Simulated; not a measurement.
# TiCl2: energy against volume

This session on TiCl2 sets out to follow the energy without spin against volume.

Computed with an electronic-structure code (DFT PBE, scalar-relativistic, plane waves, PAW, unless a step's input says otherwise).

### Step 1. The structure to begin with

Symmetry: Fm-3m, No. 225, cubic system. Conventional cell: a = 6.260 Å, b = 6.260 Å, c = 6.260 Å, α = 90.00°, β = 90.00°, γ = 90.00°. Ti (site symmetry m-3m) is surrounded by 8 Cl at 2.71 Å. Cl (site symmetry -43m) is surrounded by 4 Ti at 2.71 Å.

As a file:

```cif
data_structure
_symmetry_space_group_name_H-M 'P 1'
_symmetry_Int_Tables_number 1
_cell_length_a 4.4262
_cell_length_b 4.4262
_cell_length_c 4.4262
_cell_angle_alpha 60.000
_cell_angle_beta 60.000
_cell_angle_gamma 60.000
_cell_volume 61.32
loop_
_atom_site_label
_atom_site_type_symbol
_atom_site_fract_x
_atom_site_fract_y
_atom_site_fract_z
_atom_site_occupancy
Ti1 Ti 0.00000 0.00000 0.00000 1
Cl1 Cl 0.25000 0.25000 0.25000 1
Cl2 Cl 0.75000 0.75000 0.75000 1
```

It is the result of an earlier relaxation at this level (volume 20.44 Å³/atom; gap on the mesh: 1.00 eV, site moments up to 1.6 μB).


### Step 2. V/V0 = 0.8, start: no spin polarisation

input.yaml

```yaml
crystal:
  lattice:
    - [0.0, 2.905421529, 2.905421529]
    - [2.905421529, 0.0, 2.905421529]
    - [2.905421529, 2.905421529, 0.0]
  atoms:
    - { symbol: Ti, position: [0.0, 0.0, 0.0] }
    - { symbol: Cl, position: [0.25, 0.25, 0.25] }
    - { symbol: Cl, position: [0.75, 0.75, 0.75] }
basis:
  ecutwfc: 420
kpoints:
  mp_grid: { grid: [8, 8, 8] }
hamiltonian:
  xc: pbe
scf:
  occupations: { method: gaussian, width: 0.02 }
output:
  forces: true
  stress: true
  eigenvalues: true
```

Command:

```
dft run input.yaml --threads 1 --pin off --max-ram 2560MiB --backend cpu --events-out ev --progress --plain --runs-dir out
```

What it wrote:

```text
Warning: RAYON_NUM_THREADS=1 ignored (pool sized by the plan → 1); use --threads N
Engine: dft, x86_64-unknown-linux-gnu
Pseudopotentials: kind: paw
Pseudopotential: Ti, paw, valence charge 12, recommended cutoff 420 eV (normal), Ti.paw
Pseudopotential: Cl, paw, valence charge 7, recommended cutoff 420 eV (normal), Cl.paw
Functional definition: PBE
  parameter kappa = 0.804
  parameter beta = 0.06672455060314922
  exchange = pbe_x(kappa = kappa, mu = beta*pi^2/3)
  correlation = pbe_c(beta = beta)
Crystal: 3 atoms, lattice volume = 49.052 Å³
Basis set: ecut = 420 eV, 941 PW (Γ), exchange–correlation on 60×60×60 points (8 copies of the dense FFT grid, shifted against one another)
Bands: 17, of which v1, the nominal top of the filled ones, is band 13 counted from 1 (12 counted from 0)
Symmetry: 48 space group operations
Space group: Fm-3m (ITA 225), of the structure as read, at distance tolerance 3.7e-5 Å
k-points: 29 of 512
Non-local potential: Ti, projectors of the file, l = 0: 3, l = 1: 2, l = 2: 3, l = 3: 1
Non-local potential: Cl, projectors of the file, l = 0: 2, l = 1: 2, l = 2: 2
PAW form: soft (Blöchl's): semilocal exchange-correlation on the pseudo side does not see the compensation charge
PAW one-centre angular grid: Ti, 590 points (default); XC on 64 Gauss nodes
PAW one-centre angular grid: Cl, 110 points (default); XC on 64 Gauss nodes
Initial density: superposition of atomic densities (neutral atoms: chi_scale 0, normalization atom), corrected by the library's trained network
Initial wavefunctions: pseudopotential atomic-orbital guess
Functional: x = pbe(κ = 0.804, μ = 0.2195149727645171), c = pbe(β = 0.06672455060314922)
SCF iter   1: F=—  HF=-4660.982850 eV  |F-HF|=—  |Δ(HF+E_count)|=         —  Δρ=5.51e-3  dr2=9.71e-3  ethr=1.77e-3  ⟨swp⟩=6.0  Hψ=2493  notcnv=0
preconditioner: auto → LDOS  [metal: Δε(μ)=0.019 eV  Ē_g=9.401 eV  σ=0.020 eV  W_gap=0.49  n_scr=14 (ndim 8)  ℏωp=22.5 eV  f_vac=0.032  D(μ)=8.55/eV (n_scr^D=136)  β→1.0]
SCF iter   2: F=—  HF=-4660.985112 eV  |F-HF|=—  |Δ(HF+E_count)|=   2.26e-3  Δρ=2.20e-3  dr2=4.33e-3  ethr=3.73e-5  ⟨swp⟩=2.2  Hψ=1067  notcnv=0  defer=1
SCF iter   3: F=—  HF=-4660.985487 eV  |F-HF|=—  |Δ(HF+E_count)|=   3.75e-4  Δρ=1.91e-3  dr2=2.21e-3  ethr=1.67e-5  ⟨swp⟩=2.0  Hψ=787  notcnv=0  defer=1
SCF iter   4: F=—  HF=-4660.985233 eV  |F-HF|=—  |Δ(HF+E_count)|=   2.54e-4  Δρ=9.90e-4  dr2=8.10e-4  ethr=8.51e-6  ⟨swp⟩=2.3  Hψ=836  notcnv=0  defer=1
SCF iter   5: F=—  HF=-4660.985092 eV  |F-HF|=—  |Δ(HF+E_count)|=   1.40e-4  Δρ=2.87e-4  dr2=4.46e-5  ethr=3.11e-6  ⟨swp⟩=2.1  Hψ=559  notcnv=0  defer=1
SCF iter   6: F=—  HF=-4660.985165 eV  |F-HF|=—  |Δ(HF+E_count)|=   7.34e-5  Δρ=9.65e-5  dr2=4.77e-6  ethr=1.72e-7  ⟨swp⟩=2.1  Hψ=751  notcnv=0  defer=1
SCF iter   7: F=-4660.985165 eV  HF=-4660.985165 eV  |F-HF|=6.75e-8  |Δ(HF+E_count)|=   3.91e-7  Δρ=1.51e-5  dr2=6.30e-8  ethr=3.85e-10  ⟨swp⟩=3.8  Hψ=2326  notcnv=0
SCF 1 converged in 7 iterations: F = -4660.985165 eV  dr2 = 6.30e-8
SCF converged after 7 iterations
Free energy (F): -4660.985165 eV
Harris-Foulkes:  -4660.985165 eV  (|F-HF|=6.75e-8)
Internal energy: -4660.983242 eV  (E = F + TS)
E sigma→0 (E₀):  -4660.984203 eV
Entropy (-TS):   -0.001924 eV (-0.641 meV/atom)
Fermi energy:    11.876177 eV
--- Per-component energies (eV) ---
  E_band       = -156.381674
  E_kinetic    = 604.550377
  E_local      = -1328.673761  (includes V_loc(G=0)·N_el)
  E_nonlocal   = 68.318579
  E_hartree    = 518.025238
  E_xc         = -314.729404
  E_vxc        = -370.307487  (∫ρ·V_xc dr)
  E_paw        = -2367.543866  (= ΣΔE_a)
  E_vpaw       = -166.315869  (= ΣTr[D̂ρ^β])
  E_aug_tail   = 0.000286  (compensation charges beyond the density's cutoff)
  E_ewald      = -1840.930692
  E_smearing   = -0.001924  (= −TS)
  E_closure    = -0.000000  (closes the sum)
  Σ components = -4660.985165   (vs F -4660.985165, Δ=0.00e0)
--- Forces (eV/Å), atoms counted from 1 ---
  atom   1  Ti     0.00000000     0.00000000    -0.00000000
  atom   2  Cl     0.00000000    -0.00000000     0.00000000
  atom   3  Cl     0.00000000    -0.00000000     0.00000000
  max |Σ_I F_I| component: 3.24e-17 eV/Å
--- Stress (GPa, compression-positive) ---
       16.146638       0.000000       0.000000
        0.000000      16.146638      -0.000000
        0.000000      -0.000000      16.146638
  P = ⅓ Tr σ = 16.1466 GPa (161.466 kbar)
--- Band table (eV; the first three rows and the last of 29) ---
  k-point 0: bands = ["-45.7699", "-22.0849", "-22.0849", "-22.0849", "-7.5074", "-4.3531", "4.0766", "4.0766", "4.0766", "7.8548", "7.8548", "7.8548", "11.3224", "11.3224", "14.4847", "14.4847", "14.4847"]
  k-point 1: bands = ["-45.7696", "-22.0911", "-22.0857", "-22.0857", "-7.3867", "-4.5116", "4.1682", "4.1682", "4.3017", "7.4751", "7.5482", "7.5482", "11.5563", "11.5563", "13.7539", "14.2469", "14.2469"]
  k-point 2: bands = ["-45.7690", "-22.1058", "-22.0876", "-22.0876", "-7.0508", "-4.9138", "4.4258", "4.4258", "4.8114", "6.6732", "6.9107", "6.9107", "11.8514", "11.8514", "12.9949", "14.0540", "14.0540"]
  k-point 28: bands = ["-45.7675", "-22.1132", "-22.1132", "-22.0977", "-5.8691", "-5.8691", "3.1307", "3.2827", "5.6838", "5.6838", "7.7715", "8.6982", "12.0710", "12.0742", "12.9954", "12.9954", "13.6607"]
```

It took 3.2 s on 1 thread of Intel Xeon at 2.50GHz (Skylake/Cascade Lake), shared host; peak memory 0.34 GiB.

Read-out: -1553.6614 eV/atom at zero smearing, pressure 16.15 GPa and no gap on the mesh.

### Step 3. V/V0 = 0.86, start: no spin polarisation

input.yaml: that of step 2 with these lines changed.

```diff
@@ -2,5 +2,5 @@
   lattice:
-    - [0.0, 2.905421529, 2.905421529]
-    - [2.905421529, 0.0, 2.905421529]
-    - [2.905421529, 2.905421529, 0.0]
+    - [0.0, 2.9763132543, 2.9763132543]
+    - [2.9763132543, 0.0, 2.9763132543]
+    - [2.9763132543, 2.9763132543, 0.0]
   atoms:
@@ -21 +21,5 @@
   eigenvalues: true
+  write_density: true
+  write_potential: true
+  elf: true
+  volumetric_format: npy
```

Command:

```
dft run input.yaml --threads 1 --pin off --max-ram 2560MiB --backend cpu --events-out ev --progress --plain --runs-dir out
```

What it wrote:

```text
Warning: RAYON_NUM_THREADS=1 ignored (pool sized by the plan → 1); use --threads N
[... 9 set-up lines as earlier in the session ...]
Crystal: 3 atoms, lattice volume = 52.731 Å³
Basis set: ecut = 420 eV, 965 PW (Γ), exchange–correlation on 60×60×60 points (8 copies of the dense FFT grid, shifted against one another)
Bands: 17, of which v1, the nominal top of the filled ones, is band 13 counted from 1 (12 counted from 0)
[... 2 set-up lines as earlier in the session ...]
k-points: 29 of 512
[... 8 set-up lines as earlier in the session ...]
SCF iter   1: F=—  HF=-4661.254032 eV  |F-HF|=—  |Δ(HF+E_count)|=         —  Δρ=6.21e-3  dr2=1.08e-2  ethr=1.77e-3  ⟨swp⟩=6.1  Hψ=2447  notcnv=0
preconditioner: auto → LDOS  [metal: Δε(μ)=0.005 eV  Ē_g=9.061 eV  σ=0.020 eV  W_gap=0.14  n_scr=14 (ndim 8)  ℏωp=21.7 eV  f_vac=0.040  D(μ)=9.89/eV (n_scr^D=168)  β→1.0]
SCF iter   2: F=—  HF=-4661.256889 eV  |F-HF|=—  |Δ(HF+E_count)|=   2.86e-3  Δρ=2.38e-3  dr2=5.24e-3  ethr=4.14e-5  ⟨swp⟩=2.4  Hψ=1030  notcnv=0  defer=1
SCF iter   3: F=—  HF=-4661.257104 eV  |F-HF|=—  |Δ(HF+E_count)|=   2.15e-4  Δρ=1.99e-3  dr2=2.87e-3  ethr=2.02e-5  ⟨swp⟩=2.0  Hψ=597  notcnv=0  defer=1
SCF iter   4: F=—  HF=-4661.256801 eV  |F-HF|=—  |Δ(HF+E_count)|=   3.03e-4  Δρ=9.80e-4  dr2=9.03e-4  ethr=1.11e-5  ⟨swp⟩=2.7  Hψ=909  notcnv=0  defer=1
SCF iter   5: F=—  HF=-4661.256600 eV  |F-HF|=—  |Δ(HF+E_count)|=   2.01e-4  Δρ=2.91e-4  dr2=4.96e-5  ethr=3.47e-6  ⟨swp⟩=2.1  Hψ=686  notcnv=0  defer=1
SCF iter   6: F=—  HF=-4661.256733 eV  |F-HF|=—  |Δ(HF+E_count)|=   1.32e-4  Δρ=9.06e-5  dr2=5.74e-6  ethr=1.91e-7  ⟨swp⟩=2.1  Hψ=758  notcnv=0  defer=1
SCF iter   7: F=-4661.256732 eV  HF=-4661.256732 eV  |F-HF|=7.07e-8  |Δ(HF+E_count)|=   6.03e-7  Δρ=1.44e-5  dr2=6.03e-8  ethr=3.85e-10  ⟨swp⟩=7.7  Hψ=3646  notcnv=0
SCF 1 converged in 7 iterations: F = -4661.256732 eV  dr2 = 6.03e-8
SCF converged after 7 iterations
Free energy (F): -4661.256732 eV
Harris-Foulkes:  -4661.256732 eV  (|F-HF|=7.07e-8)
Internal energy: -4661.254580 eV  (E = F + TS)
E sigma→0 (E₀):  -4661.255656 eV
Entropy (-TS):   -0.002152 eV (-0.717 meV/atom)
Fermi energy:    10.819457 eV
--- Per-component energies (eV) ---
  E_band       = -181.256743
  E_kinetic    = 600.192812
  E_local      = -1388.848708  (includes V_loc(G=0)·N_el)
  E_nonlocal   = 68.397931
  E_hartree    = 536.607054
  E_xc         = -313.169689
  E_vxc        = -368.163684  (∫ρ·V_xc dr)
  E_paw        = -2367.352051  (= ΣΔE_a)
  E_vpaw       = -166.044658  (= ΣTr[D̂ρ^β])
  E_aug_tail   = 0.000303  (compensation charges beyond the density's cutoff)
  E_ewald      = -1797.082232
  E_smearing   = -0.002152  (= −TS)
  E_closure    = 0.000000  (closes the sum)
  Σ components = -4661.256732   (vs F -4661.256732, Δ=0.00e0)
--- Forces (eV/Å), atoms counted from 1 ---
  atom   1  Ti    -0.00000000     0.00000000     0.00000000
  atom   2  Cl     0.00000000    -0.00000000    -0.00000000
  atom   3  Cl     0.00000000     0.00000000    -0.00000000
  max |Σ_I F_I| component: 3.70e-17 eV/Å
--- Stress (GPa, compression-positive) ---
        8.005439      -0.000000       0.000000
       -0.000000       8.005439       0.000000
        0.000000       0.000000       8.005439
  P = ⅓ Tr σ = 8.0054 GPa (80.054 kbar)
--- Band table (eV; the first three rows and the last of 29) ---
  k-point 0: bands = ["-46.9461", "-23.2431", "-23.2431", "-23.2431", "-8.1277", "-5.4096", "3.4016", "3.4016", "3.4016", "6.7854", "6.7854", "6.7854", "10.3585", "10.3585", "13.1115", "13.1115", "13.1115"]
  k-point 1: bands = ["-46.9459", "-23.2472", "-23.2436", "-23.2436", "-8.0226", "-5.5388", "3.4848", "3.4848", "3.5872", "6.4280", "6.5259", "6.5259", "10.5428", "10.5428", "12.5443", "12.9320", "12.9320"]
  k-point 2: bands = ["-46.9455", "-23.2571", "-23.2449", "-23.2449", "-7.7293", "-5.8741", "3.7206", "3.7206", "4.0115", "5.6816", "5.9633", "5.9633", "10.7870", "10.7870", "11.8633", "12.7569", "12.7569"]
  k-point 28: bands = ["-46.9445", "-23.2622", "-23.2622", "-23.2518", "-6.7083", "-6.7083", "2.4716", "2.6494", "4.8324", "4.8324", "6.7651", "7.5533", "10.9885", "10.9892", "11.7652", "11.7652", "12.3553"]
```

It took 4.7 s on 1 thread of Intel Xeon at 2.50GHz (Skylake/Cascade Lake), shared host; peak memory 0.35 GiB.

Axes a, b and c in the maps are those of this run's conventional cell (a, b, c = 5.953, 5.953, 5.953 Å).

Density in a lattice plane of the grid's cell (edges 5.95 and 5.95 Å, at 0.250 of the third edge), which holds Cl.

Ten even steps from ' ' (0.01 e/Å³) to '@' (1.68 e/Å³):
```
        ..........              ..........      
    ....--======--....      ....--======--....  
    ..--**@@@@@@**--..      ..--**@@@@@@**--..  
  ..::**@@%%**%%@@**::..  ..::**@@%%**%%@@**::..
  ..--##@@==  ==@@##--..  ..--##@@==  ==@@##--..
  ..::**@@%%**%%@@**::..  ..::**@@%%**%%@@**::..
    ..--**@@@@@@**--..      ..--**@@@@@@**--..  
    ....--======--....      ....--======--....  
        ..........              ..........      
                                                
        ..........              ..........      
    ....--======--....      ....--======--....  
    ..--**@@@@@@**--..      ..--**@@@@@@**--..  
  ..::**@@%%**%%@@**::..  ..::**@@%%**%%@@**::..
  ..--##@@==  ==@@##--..  ..--##@@==  ==@@##--..
  ..::**@@%%**%%@@**::..  ..::**@@%%**%%@@**::..
    ..--**@@@@@@**--..      ..--**@@@@@@**--..  
    ....--======--....      ....--======--....  
        ..........              ..........      
                                                
```
Columns run along the first of these edges and rows up along the second, over one cell in 24 and 20 even steps from the bottom left corner. Atoms in the plane (fractional): Cl at (0.25, 0.25), Cl at (0.75, 0.75), Cl at (0.25, 0.75), Cl at (0.75, 0.25).

ELF in the same plane.

Values, 12 rows by 12 columns:
```
0.09 0.30 0.65 0.73 0.65 0.30 0.09 0.30 0.65 0.73 0.65 0.30
0.09 0.65 0.86 0.76 0.85 0.65 0.09 0.65 0.86 0.76 0.85 0.65
0.09 0.73 0.76 0.18 0.76 0.73 0.09 0.73 0.76 0.18 0.76 0.73
0.09 0.65 0.85 0.76 0.86 0.65 0.09 0.65 0.85 0.76 0.86 0.65
0.09 0.30 0.65 0.73 0.65 0.30 0.09 0.30 0.65 0.73 0.65 0.30
0.11 0.09 0.09 0.09 0.09 0.09 0.11 0.09 0.09 0.09 0.09 0.09
0.09 0.30 0.65 0.73 0.65 0.30 0.09 0.30 0.65 0.73 0.65 0.30
0.09 0.65 0.86 0.76 0.85 0.65 0.09 0.65 0.86 0.76 0.85 0.65
0.09 0.73 0.76 0.18 0.76 0.73 0.09 0.73 0.76 0.18 0.76 0.73
0.09 0.65 0.85 0.76 0.86 0.65 0.09 0.65 0.85 0.76 0.86 0.65
0.09 0.30 0.65 0.73 0.65 0.30 0.09 0.30 0.65 0.73 0.65 0.30
0.11 0.09 0.09 0.09 0.09 0.09 0.11 0.09 0.09 0.09 0.09 0.09
```
Columns run along the first of these edges and rows up along the second, over one cell in 12 and 12 even steps from the bottom left corner. Atoms in the plane (fractional): Cl at (0.25, 0.25), Cl at (0.75, 0.75), Cl at (0.25, 0.75), Cl at (0.75, 0.25).

Both are smooth fields of the valence electrons: close to the nuclei they are not physical.

Outside the cores ELF peaks at 0.89 in the shell around Cl, 0.8 Å from Cl.

Read-out: -1553.7519 eV/atom at zero smearing, pressure 8.01 GPa and no gap on the mesh.

### Step 4. V/V0 = 0.92, start: no spin polarisation

input.yaml

```yaml
crystal:
  lattice:
    - [0.0, 3.0439797835, 3.0439797835]
    - [3.0439797835, 0.0, 3.0439797835]
    - [3.0439797835, 3.0439797835, 0.0]
  atoms:
    - { symbol: Ti, position: [0.0, 0.0, 0.0] }
    - { symbol: Cl, position: [0.25, 0.25, 0.25] }
    - { symbol: Cl, position: [0.75, 0.75, 0.75] }
basis:
  ecutwfc: 420
kpoints:
  mp_grid: { grid: [8, 8, 8] }
hamiltonian:
  xc: pbe
scf:
  occupations: { method: gaussian, width: 0.02 }
output:
  forces: true
  stress: true
  eigenvalues: true
```

Command:

```
dft run input.yaml --threads 1 --pin off --max-ram 2560MiB --backend cpu --events-out ev --progress --plain --runs-dir out
```

What it wrote:

```text
[... 33 lines left out ...]
SCF 1 converged in 8 iterations: F = -4661.371695 eV  dr2 = 7.08e-9
SCF converged after 8 iterations
Free energy (F): -4661.371695 eV
Harris-Foulkes:  -4661.371695 eV  (|F-HF|=9.11e-9)
Internal energy: -4661.369153 eV  (E = F + TS)
E sigma→0 (E₀):  -4661.370424 eV
Entropy (-TS):   -0.002542 eV (-0.847 meV/atom)
Fermi energy:    9.882523 eV
--- Per-component energies (eV) ---
  E_band       = -203.016095
  E_kinetic    = 596.679010
  E_local      = -1444.720305  (includes V_loc(G=0)·N_el)
  E_nonlocal   = 68.537720
  E_hartree    = 554.355429
  E_xc         = -311.854566
  E_vxc        = -366.350079  (∫ρ·V_xc dr)
  E_paw        = -2367.232988  (= ΣΔE_a)
  E_vpaw       = -165.875282  (= ΣTr[D̂ρ^β])
  E_aug_tail   = 0.000314  (compensation charges beyond the density's cutoff)
  E_ewald      = -1757.133767
  E_smearing   = -0.002542  (= −TS)
  E_closure    = -0.000000  (closes the sum)
  Σ components = -4661.371695   (vs F -4661.371695, Δ=0.00e0)
--- Forces (eV/Å), atoms counted from 1 ---
  atom   1  Ti     0.00000000    -0.00000000    -0.00000000
  atom   2  Cl     0.00000000    -0.00000000    -0.00000000
  atom   3  Cl     0.00000000    -0.00000000    -0.00000000
  max |Σ_I F_I| component: 2.20e-17 eV/Å
--- Stress (GPa, compression-positive) ---
        2.347203      -0.000000       0.000000
       -0.000000       2.347203       0.000000
       -0.000000       0.000000       2.347203
  P = ⅓ Tr σ = 2.3472 GPa (23.472 kbar)
--- Band table (eV; the first three rows and the last of 29) ---
  k-point 0: bands = ["-47.9816", "-24.2655", "-24.2655", "-24.2655", "-8.6727", "-6.3188", "2.8128", "2.8128", "2.8128", "5.8618", "5.8618", "5.8618", "9.4940", "9.4940", "11.9094", "11.9094", "11.9094"]
  k-point 1: bands = ["-47.9815", "-24.2683", "-24.2658", "-24.2658", "-8.5806", "-6.4257", "2.8889", "2.8889", "2.9681", "5.5253", "5.6387", "5.6387", "9.6417", "9.6417", "11.4593", "11.7689", "11.7689"]
  k-point 2: bands = ["-47.9812", "-24.2751", "-24.2667", "-24.2667", "-8.3236", "-6.7080", "3.1055", "3.1055", "3.3252", "4.8296", "5.1392", "5.1392", "9.8454", "9.8454", "10.8507", "11.6120", "11.6120"]
  k-point 28: bands = ["-47.9806", "-24.2786", "-24.2786", "-24.2715", "-7.4376", "-7.4376", "1.9049", "2.1019", "4.0950", "4.0950", "5.8862", "6.5638", "10.0270", "10.0293", "10.6890", "10.6890", "11.2171"]
```

Run time: 4.4 s. Hardware: 1 thread of Intel Xeon at 2.50GHz (Skylake/Cascade Lake), shared host; peak memory 0.35 GiB.

Result: -1553.7901 eV/atom at zero smearing, pressure 2.35 GPa and no gap on the mesh.

(Part 1 of 2 ends here.)
